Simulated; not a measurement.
**BaIr3: one candidate structure**

Where does BaIr3 go from the start given, Cu3Pd type (P4/mmm, No. 123)?

Computed with an electronic-structure code (DFT PBE, scalar-relativistic, plane waves, PAW, unless a step's input says otherwise).

## (1) The system as given

Symmetry: P4/mmm, No. 123, tetragonal system. Conventional cell: a = 4.222 Å, b = 4.222 Å, c = 4.178 Å, α = 90.00°, β = 90.00°, γ = 90.00°. Ba (site symmetry 4/mmm) has 12 Ir at 2.97 to 2.99 Å as nearest neighbours. Ir (site symmetry mmm) is surrounded by 4 Ba at 2.97 Å and 8 Ir at 2.97 to 2.99 Å. Ir (site symmetry 4/mmm) is surrounded by 8 Ir at 2.97 Å and 4 Ba at 2.99 Å.

Structure file:

```
Ba Ir
1.0
     4.22183    0.00000    0.00000
     0.00000    4.22183    0.00000
     0.00000    0.00000    4.17843
Ba Ir
1 3
Cartesian
  0.0000 0.0000 0.0000
  0.0000 2.1109 2.0892
  2.1109 0.0000 2.0892
  2.1109 2.1109 0.0000
```

This is candidate A: Cu3Pd type (P4/mmm, No. 123).

## (2) Probe: one point at the start (candidate A)

The input, input.yaml:

```yaml
crystal:
  lattice:
    - [4.2218257596, 0.0, 0.0]
    - [0.0, 4.2218257596, 0.0]
    - [0.0, 0.0, 4.1784312833]
  atoms:
    - { symbol: Ba, position: [0.0, 0.0, 0.0] }
    - { symbol: Ir, position: [0.0, 0.5, 0.5] }
    - { symbol: Ir, position: [0.5, 0.0, 0.5] }
    - { symbol: Ir, position: [0.5, 0.5, 0.0] }
basis:
  ecutwfc: 420
kpoints:
  mp_grid: { grid: [4, 4, 4] }
hamiltonian:
  xc: pbe
scf:
  occupations: { method: gaussian, width: 0.1 }
  lower_state_search: "off"
output:
  forces: true
  stress: true
  eigenvalues: true
```

Started as:

```console
> dft run input.yaml --threads 1 --pin off --max-ram 2560MiB --backend cpu --events-out ev --progress --plain --runs-dir out
```

Output (excerpt; [...] marks lines left out):

```text
Warning: RAYON_NUM_THREADS=1 ignored (pool sized by the plan → 1); use --threads N
[...]
Pseudopotentials: kind: paw
Pseudopotential: Ba, paw, valence charge 10, recommended cutoff 420 eV (normal), Ba.paw
Pseudopotential: Ir, paw, valence charge 17, recommended cutoff 420 eV (normal), Ir.paw
Functional definition: PBE
[...]
Crystal: 4 atoms, lattice volume = 74.476 Å³
Basis set: ecut = 420 eV, 1417 PW (Γ), exchange–correlation on 60×60×60 points (8 copies of the dense FFT grid, shifted against one another)
Bands: 37, of which v1, the nominal top of the filled ones, is band 31 counted from 1 (30 counted from 0)
Symmetry: 16 space group operations
Space group: P4/mmm (ITA 123), of the structure as read, at distance tolerance 4.2e-5 Å
k-points: 18 of 64
[...]
SCF iter   1: F=—  HF=-41752.179381 eV  |F-HF|=—  |Δ(HF+E_count)|=         —  Δρ=1.25e-2  dr2=5.58e-2  ethr=1.77e-3  ⟨swp⟩=6.5  Hψ=2659  notcnv=0
[...]
SCF iter   7: F=-41752.164953 eV  HF=-41752.164953 eV  |F-HF|=1.05e-9  |Δ(HF+E_count)|=  6.18e-10  Δρ=2.19e-6  dr2=3.37e-9  ethr=1.64e-10  ⟨swp⟩=8.5  Hψ=3100  notcnv=0
[...]
SCF converged after 7 iterations
Free energy (F): -41752.164953 eV
[...]
E sigma→0 (E₀):  -41752.149049 eV
Entropy (-TS):   -0.031809 eV (-7.952 meV/atom)
Fermi energy:    18.496090 eV
[...]
--- Forces (eV/Å), atoms counted from 1 ---
  atom   1  Ba    -0.00000000     0.00000000     0.00000000
  atom   2  Ir     0.00000000    -0.00000000     0.00000000
  atom   3  Ir     0.00000000     0.00000000     0.00000000
  atom   4  Ir     0.00000000    -0.00000000     0.00000000
[...]
--- Stress (GPa, compression-positive) ---
        1.101858       0.000000       0.000000
        0.000000       1.101858       0.000000
        0.000000       0.000000       1.959903
  P = ⅓ Tr σ = 1.3879 GPa (13.879 kbar)
--- Band table (eV; the first three rows and the last of 18) ---
[...]
```

Wall time 2.9 s (1 thread of Arm Neoverse V2, shared host); peak memory 0.34 GiB.

The probe gives pressure 1.4 GPa, largest force 0.00 eV/Å, gap on this mesh none (metal). By this gap the next run takes a mesh of 12×12×12.

## (3) Full relaxation (candidate A)

input.yaml, as its differences from that of step 2:

```diff
@@ -13,3 +13,3 @@
 kpoints:
-  mp_grid: { grid: [4, 4, 4] }
+  mp_grid: { grid: [12, 12, 12] }
 hamiltonian:
@@ -18,3 +18,2 @@
   occupations: { method: gaussian, width: 0.1 }
-  lower_state_search: "off"
 output:
@@ -23 +22,6 @@
   eigenvalues: true
+relax:
+  adjacent_minimum: "off"
+  f_tol: 0.01
+  max_steps: 80
+  cell: { stress_tol: 0.05 }
```

Started as:

```console
> dft run input.yaml --threads 1 --pin off --max-ram 2560MiB --backend cpu --events-out ev --progress --plain --runs-dir out
```

Output:

```text
Warning: RAYON_NUM_THREADS=1 ignored (pool sized by the plan → 1); use --threads N
Engine: dft, aarch64-unknown-linux-gnu
Pseudopotentials: kind: paw
Pseudopotential: Ba, paw, valence charge 10, recommended cutoff 420 eV (normal), Ba.paw
Pseudopotential: Ir, paw, valence charge 17, recommended cutoff 420 eV (normal), Ir.paw
Functional definition: PBE
  parameter kappa = 0.804
  parameter beta = 0.06672455060314922
  exchange = pbe_x(kappa = kappa, mu = beta*pi^2/3)
  correlation = pbe_c(beta = beta)
Crystal: 4 atoms, lattice volume = 74.476 Å³
Basis set: ecut = 420 eV, 1417 PW (Γ), exchange–correlation on 60×60×60 points (8 copies of the dense FFT grid, shifted against one another)
Bands: 37, of which v1, the nominal top of the filled ones, is band 31 counted from 1 (30 counted from 0)
Symmetry: 16 space group operations
Space group: P4/mmm (ITA 123), of the structure as read, at distance tolerance 4.2e-5 Å
k-points: 196 of 1728
Non-local potential: Ba, projectors of the file, l = 0: 3, l = 1: 2, l = 2: 2, l = 3: 2
Non-local potential: Ir, projectors of the file, l = 0: 3, l = 1: 2, l = 2: 2, l = 3: 1
PAW form: soft (Blöchl's): semilocal exchange-correlation on the pseudo side does not see the compensation charge
PAW one-centre angular grid: Ba, 194 points (default); XC on 64 Gauss nodes
PAW one-centre angular grid: Ir, 590 points (default); XC on 64 Gauss nodes
Initial density: superposition of atomic densities (neutral atoms: chi_scale 0, normalization atom), corrected by the library's trained network
Initial wavefunctions: pseudopotential atomic-orbital guess
Functional: x = pbe(κ = 0.804, μ = 0.2195149727645171), c = pbe(β = 0.06672455060314922)
SCF iter   1: F=—  HF=-41752.226395 eV  |F-HF|=—  |Δ(HF+E_count)|=         —  Δρ=8.50e-3  dr2=2.65e-2  ethr=1.77e-3  ⟨swp⟩=6.9  Hψ=29449  notcnv=0
preconditioner: auto → Kerker (q_TF=auto, 2.639 Å⁻¹)  [metal: Δε(μ)=0.006 eV  Ē_g=7.917 eV  σ=0.100 eV  W_gap=0.04  n_scr=26 (ndim 8)  ℏωp=26.2 eV  f_vac=0.000  D(μ)=4.40/eV (n_scr^D=32)]
SCF iter   2: F=—  HF=-41752.221967 eV  |F-HF|=—  |Δ(HF+E_count)|=   4.43e-3  Δρ=3.88e-3  dr2=5.64e-3  ethr=4.34e-5  ⟨swp⟩=2.1  Hψ=11480  notcnv=0
SCF iter   3: F=—  HF=-41752.221564 eV  |F-HF|=—  |Δ(HF+E_count)|=   4.03e-4  Δρ=7.24e-4  dr2=4.23e-4  ethr=9.24e-6  ⟨swp⟩=2.4  Hψ=11673  notcnv=0
SCF iter   4: F=—  HF=-41752.221508 eV  |F-HF|=—  |Δ(HF+E_count)|=   5.57e-5  Δρ=1.76e-4  dr2=3.88e-5  ethr=6.94e-7  ⟨swp⟩=2.4  Hψ=11470  notcnv=0
SCF iter   5: F=—  HF=-41752.221481 eV  |F-HF|=—  |Δ(HF+E_count)|=   2.68e-5  Δρ=5.48e-5  dr2=3.87e-6  ethr=6.36e-8  ⟨swp⟩=2.1  Hψ=10808  notcnv=0
SCF iter   6: F=—  HF=-41752.221481 eV  |F-HF|=—  |Δ(HF+E_count)|=   2.81e-7  Δρ=1.11e-5  dr2=1.23e-7  ethr=6.34e-9  ⟨swp⟩=2.0  Hψ=10983  notcnv=0
SCF iter   7: F=-41752.221481 eV  HF=-41752.221481 eV  |F-HF|=2.20e-9  |Δ(HF+E_count)|=   9.44e-9  Δρ=2.71e-6  dr2=5.18e-9  ethr=1.64e-10  ⟨swp⟩=8.6  Hψ=33808  notcnv=0
SCF 1 converged in 7 iterations: F = -41752.221481 eV  dr2 = 5.18e-9
relax step   1: F+E_penalty+E_count = -41752.22148119 eV  Δ(F+E_penalty+E_count) = +0.000e0 eV  max|allowed force component| = 4.891e-29 eV/Å  Δτ_max = 0.0000 Å  P = +1.454 GPa  Ω = 74.476 Å³  (7 SCF iters, dr2 threshold 1.00e-7 eV, accepted)
Crystal: 4 atoms, lattice volume = 76.945 Å³
Basis set: ecut = 420 eV, 1503 PW (Γ), exchange–correlation on 60×60×60 points (8 copies of the dense FFT grid, shifted against one another)
Initial density: handed on by an earlier stage of this run
Initial wavefunctions: those handed on with the density
iter 1 solved again at ethr=3.81e-5 eV; its pass at ethr=3.10e-3 eV (dr2=2.33e-2 eV) is discarded
SCF iter   1: F=—  HF=-41752.213944 eV  |F-HF|=—  |Δ(HF+E_count)|=         —  Δρ=4.01e-3  dr2=2.34e-2  ethr=3.81e-5  ⟨swp⟩=2.6  Hψ=39096  notcnv=0
preconditioner: auto → Kerker (q_TF=auto, 2.625 Å⁻¹)  [metal: Δε(μ)=0.007 eV  Ē_g=7.738 eV  σ=0.100 eV  W_gap=0.04  n_scr=26 (ndim 8)  ℏωp=25.7 eV  f_vac=0.000  D(μ)=4.63/eV (n_scr^D=32)]
SCF iter   2: F=—  HF=-41752.211070 eV  |F-HF|=—  |Δ(HF+E_count)|=   2.87e-3  Δρ=1.98e-3  dr2=6.70e-3  ethr=3.81e-5  ⟨swp⟩=1.1  Hψ=7343  notcnv=0
SCF iter   3: F=—  HF=-41752.209872 eV  |F-HF|=—  |Δ(HF+E_count)|=   1.20e-3  Δρ=4.29e-4  dr2=2.86e-4  ethr=1.10e-5  ⟨swp⟩=2.2  Hψ=12233  notcnv=0
SCF iter   4: F=—  HF=-41752.209768 eV  |F-HF|=—  |Δ(HF+E_count)|=   1.04e-4  Δρ=1.04e-4  dr2=1.56e-5  ethr=4.69e-7  ⟨swp⟩=2.1  Hψ=12172  notcnv=0
SCF iter   5: F=—  HF=-41752.209765 eV  |F-HF|=—  |Δ(HF+E_count)|=   2.68e-6  Δρ=3.20e-5  dr2=9.57e-7  ethr=2.55e-8  ⟨swp⟩=2.1  Hψ=12549  notcnv=0
SCF iter   6: F=-41752.209765 eV  HF=-41752.209765 eV  |F-HF|=2.61e-8  |Δ(HF+E_count)|=   1.49e-7  Δρ=7.87e-6  dr2=5.77e-8  ethr=6.56e-10  ⟨swp⟩=6.9  Hψ=33660  notcnv=0
SCF 2 converged in 6 iterations: F = -41752.209765 eV  dr2 = 5.77e-8
relax step   2: F+E_penalty+E_count = -41752.20976517 eV  Δ(F+E_penalty+E_count) = +1.172e-2 eV  max|allowed force component| = 6.764e-29 eV/Å  Δτ_max = 0.0000 Å  P = -2.901 GPa  Ω = 76.945 Å³  energy of the carried Pulay correction = -6.167e-4 eV  (6 SCF iters, dr2 threshold 4.00e-7 eV, rejected (line search))
Crystal: 4 atoms, lattice volume = 75.310 Å³
Basis set: ecut = 420 eV, 1419 PW (Γ), exchange–correlation on 60×60×60 points (8 copies of the dense FFT grid, shifted against one another)
iter 1 solved again at ethr=1.11e-5 eV; its pass at ethr=3.10e-3 eV (dr2=6.80e-3 eV) is discarded
SCF iter   1: F=—  HF=-41752.227218 eV  |F-HF|=—  |Δ(HF+E_count)|=         —  Δρ=2.17e-3  dr2=6.25e-3  ethr=1.11e-5  ⟨swp⟩=2.5  Hψ=34809  notcnv=0
preconditioner: auto → Kerker (q_TF=auto, 2.634 Å⁻¹)  [metal: Δε(μ)=0.003 eV  Ē_g=7.850 eV  σ=0.100 eV  W_gap=0.02  n_scr=26 (ndim 8)  ℏωp=26.0 eV  f_vac=0.000  D(μ)=4.49/eV (n_scr^D=32)]
SCF iter   2: F=—  HF=-41752.226217 eV  |F-HF|=—  |Δ(HF+E_count)|=   1.00e-3  Δρ=1.11e-3  dr2=1.87e-3  ethr=1.02e-5  ⟨swp⟩=1.0  Hψ=7262  notcnv=0
SCF iter   3: F=—  HF=-41752.225815 eV  |F-HF|=—  |Δ(HF+E_count)|=   4.02e-4  Δρ=2.58e-4  dr2=8.73e-5  ethr=3.07e-6  ⟨swp⟩=2.0  Hψ=11701  notcnv=0
SCF iter   4: F=—  HF=-41752.225757 eV  |F-HF|=—  |Δ(HF+E_count)|=   5.80e-5  Δρ=7.18e-5  dr2=7.66e-6  ethr=1.43e-7  ⟨swp⟩=2.0  Hψ=12483  notcnv=0
SCF iter   5: F=—  HF=-41752.225757 eV  |F-HF|=—  |Δ(HF+E_count)|=   4.93e-7  Δρ=2.40e-5  dr2=4.34e-7  ethr=1.26e-8  ⟨swp⟩=2.0  Hψ=12063  notcnv=0
SCF iter   6: F=—  HF=-41752.225759 eV  |F-HF|=—  |Δ(HF+E_count)|=   1.49e-6  Δρ=6.05e-6  dr2=3.10e-8  ethr=7.12e-10  ⟨swp⟩=2.1  Hψ=12441  notcnv=0
SCF iter   7: F=—  HF=-41752.225759 eV  |F-HF|=—  |Δ(HF+E_count)|=   2.69e-9  Δρ=1.10e-6  dr2=4.70e-10  ethr=5.07e-11  ⟨swp⟩=2.1  Hψ=12496  notcnv=0
SCF iter   8: F=-41752.225759 eV  HF=-41752.225759 eV  |F-HF|=7.28e-12  |Δ(HF+E_count)|=  1.67e-10  Δρ=2.31e-7  dr2=3.14e-11  ethr=1.00e-12  ⟨swp⟩=6.1  Hψ=29570  notcnv=0
SCF 3 converged in 8 iterations: F = -41752.225759 eV  dr2 = 3.14e-11
relax step   3: F+E_penalty+E_count = -41752.22575864 eV  Δ(F+E_penalty+E_count) = -4.277e-3 eV  max|allowed force component| = 4.457e-29 eV/Å  Δτ_max = 0.0000 Å  P = -0.112 GPa  Ω = 75.310 Å³  energy of the carried Pulay correction = -2.108e-4 eV  (8 SCF iters, accepted)
Crystal: 4 atoms, lattice volume = 75.248 Å³
iter 1 solved again at ethr=1.56e-6 eV; its pass at ethr=3.10e-3 eV (dr2=9.49e-4 eV) is discarded
SCF iter   1: F=—  HF=-41752.226009 eV  |F-HF|=—  |Δ(HF+E_count)|=         —  Δρ=7.38e-4  dr2=8.65e-4  ethr=1.56e-6  ⟨swp⟩=2.6  Hψ=32104  notcnv=0
preconditioner: auto → Kerker (q_TF=auto, 2.634 Å⁻¹)  [metal: Δε(μ)=0.004 eV  Ē_g=7.855 eV  σ=0.100 eV  W_gap=0.02  n_scr=26 (ndim 8)  ℏωp=26.0 eV  f_vac=0.000  D(μ)=4.50/eV (n_scr^D=32)]
SCF iter   2: F=—  HF=-41752.225950 eV  |F-HF|=—  |Δ(HF+E_count)|=   5.87e-5  Δρ=3.35e-4  dr2=2.25e-4  ethr=1.42e-6  ⟨swp⟩=1.6  Hψ=7406  notcnv=0
SCF iter   3: F=—  HF=-41752.225928 eV  |F-HF|=—  |Δ(HF+E_count)|=   2.28e-5  Δρ=6.43e-5  dr2=8.75e-6  ethr=3.69e-7  ⟨swp⟩=1.8  Hψ=7932  notcnv=0
SCF iter   4: F=—  HF=-41752.225899 eV  |F-HF|=—  |Δ(HF+E_count)|=   2.85e-5  Δρ=1.58e-5  dr2=2.15e-7  ethr=1.43e-8  ⟨swp⟩=2.0  Hψ=9649  notcnv=0
iter 5 did not close the SCF: its close was put off for the readings that it lacked (scf_convergence_deferred on its scf_iter line)
SCF iter   5: F=-41752.225899 eV  HF=-41752.225899 eV  |F-HF|=3.57e-9  |Δ(HF+E_count)|=   7.86e-8  Δρ=3.45e-6  dr2=1.13e-8  ethr=3.52e-10  ⟨swp⟩=2.0  Hψ=12993  notcnv=0
SCF iter   6: F=-41752.225899 eV  HF=-41752.225899 eV  |F-HF|=9.46e-11  |Δ(HF+E_count)|=   1.07e-9  Δρ=7.88e-7  dr2=4.73e-10  ethr=1.86e-11  ⟨swp⟩=3.1  Hψ=26430  notcnv=0
SCF 4 converged in 6 iterations: F = -41752.225899 eV  dr2 = 4.73e-10
relax step   4: F+E_penalty+E_count = -41752.22589892 eV  Δ(F+E_penalty+E_count) = -1.403e-4 eV  max|allowed force component| = 5.226e-29 eV/Å  Δτ_max = 0.0000 Å  P = +0.000 GPa  Ω = 75.248 Å³  energy of the carried Pulay correction = -1.956e-4 eV  (6 SCF iters, dr2 threshold 8.33e-8 eV, accepted)
Initial wavefunctions: pseudopotential atomic-orbital guess (no wavefunctions were taken with the density)
iter 1 solved again at ethr=5.44e-7 eV; its pass at ethr=3.10e-3 eV (dr2=3.32e-4 eV) is discarded
SCF iter   1: F=—  HF=-41752.226099 eV  |F-HF|=—  |Δ(HF+E_count)|=         —  Δρ=6.80e-5  dr2=1.49e-7  ethr=5.44e-7  ⟨swp⟩=4.0  Hψ=47914  notcnv=0
eigensolver tolerance schedule: the retry pair's looser diagonalisation over-reported the residual by 2229.31 of it (diagonalisation noise at 0.64 of the residual, at the tolerance the schedule requests for it); recorded, not acted on — ethr = c·dr2/N_el stays at c = 1.0e-1
preconditioner: auto → Kerker (q_TF=auto, 2.634 Å⁻¹)  [metal: Δε(μ)=0.008 eV  Ē_g=7.857 eV  σ=0.100 eV  W_gap=0.05  n_scr=26 (ndim 8)  ℏωp=26.0 eV  f_vac=0.000  D(μ)=4.50/eV (n_scr^D=32)]
SCF iter   2: F=—  HF=-41752.226080 eV  |F-HF|=—  |Δ(HF+E_count)|=   1.97e-5  Δρ=3.44e-5  dr2=3.71e-8  ethr=2.44e-10  ⟨swp⟩=3.5  Hψ=16573  notcnv=0
SCF iter   3: F=—  HF=-41752.226082 eV  |F-HF|=—  |Δ(HF+E_count)|=   2.54e-6  Δρ=1.79e-6  dr2=6.70e-10  ethr=6.09e-11  ⟨swp⟩=2.5  Hψ=13398  notcnv=0
iter 4 did not close the SCF: its close was put off for the readings that it lacked (scf_convergence_deferred on its scf_iter line)
SCF iter   4: F=-41752.226082 eV  HF=-41752.226082 eV  |F-HF|=0.00e0  |Δ(HF+E_count)|=   3.15e-9  Δρ=3.16e-7  dr2=2.70e-11  ethr=1.10e-12  ⟨swp⟩=2.2  Hψ=13017  notcnv=0
iter 5 did not close the SCF: its close was put off for the readings that it lacked (scf_convergence_deferred on its scf_iter line)
SCF iter   5: F=-41752.226082 eV  HF=-41752.226082 eV  |F-HF|=2.91e-11  |Δ(HF+E_count)|=  7.28e-12  Δρ=8.04e-8  dr2=3.65e-12  ethr=1.00e-12  ⟨swp⟩=1.1  Hψ=7271  notcnv=0
iter 6 did not close the SCF: its close was put off for the readings that it lacked (scf_convergence_deferred on its scf_iter line)
SCF iter   6: F=-41752.226082 eV  HF=-41752.226082 eV  |F-HF|=0.00e0  |Δ(HF+E_count)|=  1.46e-11  Δρ=2.23e-8  dr2=4.25e-13  ethr=1.00e-12  ⟨swp⟩=1.1  Hψ=7280  notcnv=0
iter 7 did not close the SCF: its close was put off for the readings that it lacked (scf_convergence_deferred on its scf_iter line)
SCF iter   7: F=-41752.226082 eV  HF=-41752.226082 eV  |F-HF|=7.28e-12  |Δ(HF+E_count)|=  7.28e-12  Δρ=3.28e-9  dr2=1.49e-14  ethr=1.00e-12  ⟨swp⟩=1.1  Hψ=7286  notcnv=0
SCF iter   8: F=-41752.226082 eV  HF=-41752.226082 eV  |F-HF|=1.46e-11  |Δ(HF+E_count)|=  2.18e-11  Δρ=1.62e-9  dr2=1.99e-15  ethr=1.00e-12  ⟨swp⟩=3.6  Hψ=19356  notcnv=0
SCF 5 converged in 8 iterations: F = -41752.226082 eV  dr2 = 1.99e-15
relax step   5: F+E_penalty+E_count = -41752.22608211 eV  Δ(F+E_penalty+E_count) = -1.832e-4 eV  max|allowed force component| = 3.254e-29 eV/Å  Δτ_max = 0.0000 Å  P = -0.004 GPa  Ω = 75.248 Å³  stress off target by 6.27e-3 GPa  SCF on the basis re-selected at this cell (its energy is not comparable with the rows above)  (8 SCF iters)
basis re-selected at this cell: Δ(F+E_penalty+E_count) = -1.832e-4 eV, ΔP = -0.004 GPa vs the last step (what re-selecting the basis moved, of the pressure what is left beyond the Pulay correction that the steps carried, after the strain that the cell walked since its last selection, with what the two solves' SCF thresholds leave and, on support functions, any second-order correction that the steps lacked; it is no measure of the basis error at this ecutwfc). This SCF's stress stands 6.27e-3 GPa from its target on what of the cell is left free (relax.cell.stress_tol is 5.00e-2 GPa) and its largest allowed force component is 3.25e-29 eV/Å (relax.f_tol is 1.00e-2 eV/Å): within both
SCF converged after 8 iterations
Free energy (F): -41752.226082 eV
Harris-Foulkes:  -41752.226082 eV  (|F-HF|=1.46e-11)
Internal energy: -41752.203569 eV  (E = F + TS)
E sigma→0 (E₀):  -41752.214825 eV
Entropy (-TS):   -0.022514 eV (-5.628 meV/atom)
Fermi energy:    18.221583 eV
--- Per-component energies (eV) ---
  E_band       = -479.253864
  E_kinetic    = 2043.601487
  E_local      = -4551.734125  (includes V_loc(G=0)·N_el)
  E_nonlocal   = 282.598422
  E_hartree    = 1757.709924
  E_xc         = -970.837581
  E_vxc        = -1034.407990  (∫ρ·V_xc dr)
  E_paw        = -32898.617999  (= ΣΔE_a)
  E_vpaw       = -734.731687  (= ΣTr[D̂ρ^β])
  E_aug_tail   = 0.000184  (compensation charges beyond the density's cutoff)
  E_ewald      = -7414.923880
  E_smearing   = -0.022514  (= −TS)
  E_closure    = 0.000000  (closes the sum)
  Σ components = -41752.226082   (vs F -41752.226082, Δ=0.00e0)
--- Forces (eV/Å), atoms counted from 1 ---
  atom   1  Ba    -0.00000000    -0.00000000     0.00000000
  atom   2  Ir     0.00000000     0.00000000     0.00000000
  atom   3  Ir    -0.00000000     0.00000000     0.00000000
  atom   4  Ir     0.00000000     0.00000000     0.00000000
  max |Σ_I F_I| component: 6.55e-29 eV/Å
--- Stress (GPa, compression-positive) ---
       -0.006268       0.000000       0.000000
        0.000000      -0.006268       0.000000
        0.000000       0.000000       0.001601
  P = ⅓ Tr σ = -0.0036 GPa (-0.036 kbar)
--- Band table (eV; the first three rows and the last of 196) ---
  k-point 0: bands = ["-73.0084", "-72.9919", "-72.9917", "-30.0364", "-30.0362", "-30.0362", "-29.8279", "-29.8279", "-29.8279", "-29.8049", "-29.8048", "-29.8048", "-7.0956", "7.4213", "7.4213", "7.4216", "11.5729", "13.6529", "13.6531", "14.1817", "14.1818", "14.1818", "14.5826", "16.8768", "16.8768", "16.8776", "18.3354", "18.3363", "19.2529", "19.6497", "19.6504", "19.6504", "22.3400", "22.3400", "22.3414", "23.4550", "23.4567"]
  k-point 1: bands = ["-73.0082", "-72.9921", "-72.9917", "-30.0347", "-30.0347", "-30.0338", "-29.8284", "-29.8284", "-29.8280", "-29.8078", "-29.8058", "-29.8058", "-7.0898", "7.3132", "7.4069", "7.4069", "11.6910", "13.7204", "13.7549", "14.2092", "14.2497", "14.2497", "14.6606", "16.8302", "16.9256", "16.9256", "18.2809", "18.3350", "19.1796", "19.4109", "19.4109", "19.6499", "21.5757", "22.4950", "22.4950", "23.4462", "24.0872"]
  k-point 2: bands = ["-73.0075", "-72.9929", "-72.9917", "-30.0307", "-30.0307", "-30.0265", "-29.8301", "-29.8301", "-29.8283", "-29.8161", "-29.8082", "-29.8082", "-7.0739", "7.0441", "7.3683", "7.3683", "12.0046", "13.9183", "14.0173", "14.2892", "14.4477", "14.4477", "14.8961", "16.6967", "17.0670", "17.0670", "18.1217", "18.3244", "18.8565", "18.8565", "18.9683", "19.6505", "20.4287", "22.7125", "22.7125", "23.4215", "24.8296"]
  k-point 195: bands = ["-72.9975", "-72.9973", "-72.9973", "-30.1461", "-29.9267", "-29.9267", "-29.9266", "-29.9061", "-29.9060", "-29.7606", "-29.7606", "-29.7605", "-6.9695", "6.9690", "6.9693", "6.9693", "13.1951", "13.1951", "13.1951", "15.4715", "16.0174", "16.0182", "16.0182", "16.7873", "16.7873", "16.7877", "17.4068", "17.4078", "18.2280", "19.2800", "19.2800", "19.2805", "21.8106", "21.8106", "21.8115", "22.7043", "22.7043"]
--- Relaxed structure (4 steps of the walk, 3 accepted, 1 SCFs on fresh bases) ---
  F+E_penalty+E_count = -41752.22608211 eV   max|allowed force component| = 3.254e-29 eV/Å   (the final SCF, on the basis selected at the relaxed cell)
  cell:  # Å, volume = 75.2477 Å³
    - [4.221964460204196, 0.0, 0.0]
    - [0.0, 4.221964460204196, 0.0]
    - [0.0, 0.0, 4.221473748677256]
  atoms:
    - { symbol: Ba, position: [0.0, 1.1137308053505844e-38, 0.0] }
    - { symbol: Ir, position: [0.0, 0.5, 0.5] }
    - { symbol: Ir, position: [0.5, 1.1137308053505844e-38, 0.5] }
    - { symbol: Ir, position: [0.5, 0.5, 0.0] }
```

Run time: 2.5 min. Hardware: 1 thread of Arm Neoverse V2, shared host; peak memory 0.63 GiB.

Step by step:

| step | E - E(step 1) (eV/cell) | largest force component (eV/Å) | pressure (GPa) | volume (Å³) |
| --- | --- | --- | --- | --- |
| 1 | 0.0000 | 0.0000 | 1.45 | 74.48 |
| 2 | 0.0117 | 0.0000 | -2.90 | 76.95 |
| 3 | -0.0043 | 0.0000 | -0.11 | 75.31 |
| 4 | -0.0044 | 0.0000 | 0.00 | 75.25 |
| 5 | -0.0046 | 0.0000 | 0.00 | 75.25 |

Step 1 is the start. Step 5 repeats the geometry before it on a plane-wave basis chosen anew for that cell, so its energy need not be comparable with the rows above. Step 2 was tried and not accepted.

|  | before | after | change |
| --- | --- | --- | --- |
| a (Å) | 4.222 | 4.222 | 0.0 % |
| b (Å) | 4.222 | 4.222 | 0.0 % |
| c (Å) | 4.178 | 4.221 | +1.0 % |
| volume (Å³/atom) | 18.62 | 18.81 | +1.0 % |
| shortest distance (Å) | 2.970 | 2.985 | +0.5 % |
| space group (0.01 Å) | P4/mmm | Pm-3m | changed |

(Part 1 of 2 ends here.)
